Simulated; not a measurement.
# C2H8O2Si: the cost of one run

Method: UKS PBE/STO-3G.

### Step 1. The structure to begin with

Bond lengths: O1–C2 1.375 Å, C2–O3 1.398 Å, C2–C4 1.502 Å, C4–Si5 1.936 Å, O1–H6 0.998 Å, C2–H7 1.126 Å, O3–H8 1.023 Å, C4–H9 1.111 Å, C4–H10 1.033 Å, Si5–H11 1.460 Å, Si5–H12 1.503 Å, Si5–H13 1.447 Å. Angles (14 of 20 angles, heavy atoms first): O1–C2–O3 106.6°, O1–C2–C4 117.6°, O3–C2–C4 111.8°, C2–C4–Si5 115.4°, O1–C2–H7 106.2°, O3–C2–H7 108.7°, C4–C2–H7 105.5°, C2–O1–H6 107.7°, C2–O3–H8 102.9°, C2–C4–H9 107.7°, C2–C4–H10 111.8°, Si5–C4–H9 104.4°, Si5–C4–H10 104.7°, C4–Si5–H11 110.0°.

Coordinates:

```xyz
13

O     0.1680    0.6422    1.8114
C     0.8887    0.1670    0.7407
O     0.9976   -1.2162    0.9144
C     0.4053    0.5207   -0.6370
Si   -1.2795   -0.2775   -1.1573
H    -0.7781    0.3462    1.6961
H     1.9152    0.6226    0.8253
H     1.6741   -1.2982    1.6770
H     0.2109    1.6144   -0.6566
H     1.0728    0.2224   -1.3665
H    -1.7691    0.3428   -2.3850
H    -2.2861   -0.0154   -0.0729
H    -1.1993   -1.7058   -1.3747
```

### Step 2. Relaxing the start

Contents of input.yaml:

```yaml
crystal:
  periodic: [false, false, false]
  atoms:
    - { symbol: O, position_ang: [0.168, 0.6422, 1.8114] }
    - { symbol: C, position_ang: [0.8887, 0.167, 0.7407] }
    - { symbol: O, position_ang: [0.9976, -1.2162, 0.9144] }
    - { symbol: C, position_ang: [0.4053, 0.5207, -0.637] }
    - { symbol: Si, position_ang: [-1.2795, -0.2775, -1.1573] }
    - { symbol: H, position_ang: [-0.7781, 0.3462, 1.6961] }
    - { symbol: H, position_ang: [1.9152, 0.6226, 0.8253] }
    - { symbol: H, position_ang: [1.6741, -1.2982, 1.677] }
    - { symbol: H, position_ang: [0.2109, 1.6144, -0.6566] }
    - { symbol: H, position_ang: [1.0728, 0.2224, -1.3665] }
    - { symbol: H, position_ang: [-1.7691, 0.3428, -2.385] }
    - { symbol: H, position_ang: [-2.2861, -0.0154, -0.0729] }
    - { symbol: H, position_ang: [-1.1993, -1.7058, -1.3747] }
magnetization:
  spin_polarized: true
basis:
  gaussian: { orbitals: STO-3G }
hamiltonian:
  xc: pbe
relax:
  f_tol: 0.02
  max_steps: 40
output:
  orbitals: {}
```

On the command line:

```console
$ dft run input.yaml --threads 1 --pin off --max-ram 2048MiB --backend cpu --events-out ev --progress --plain --runs-dir out
```

What time and memory should one allow on 1 thread of Intel Xeon Platinum 8375C at 2.90GHz (Ice Lake), shared host?

About 33 s, with a peak of 0.17 GiB.
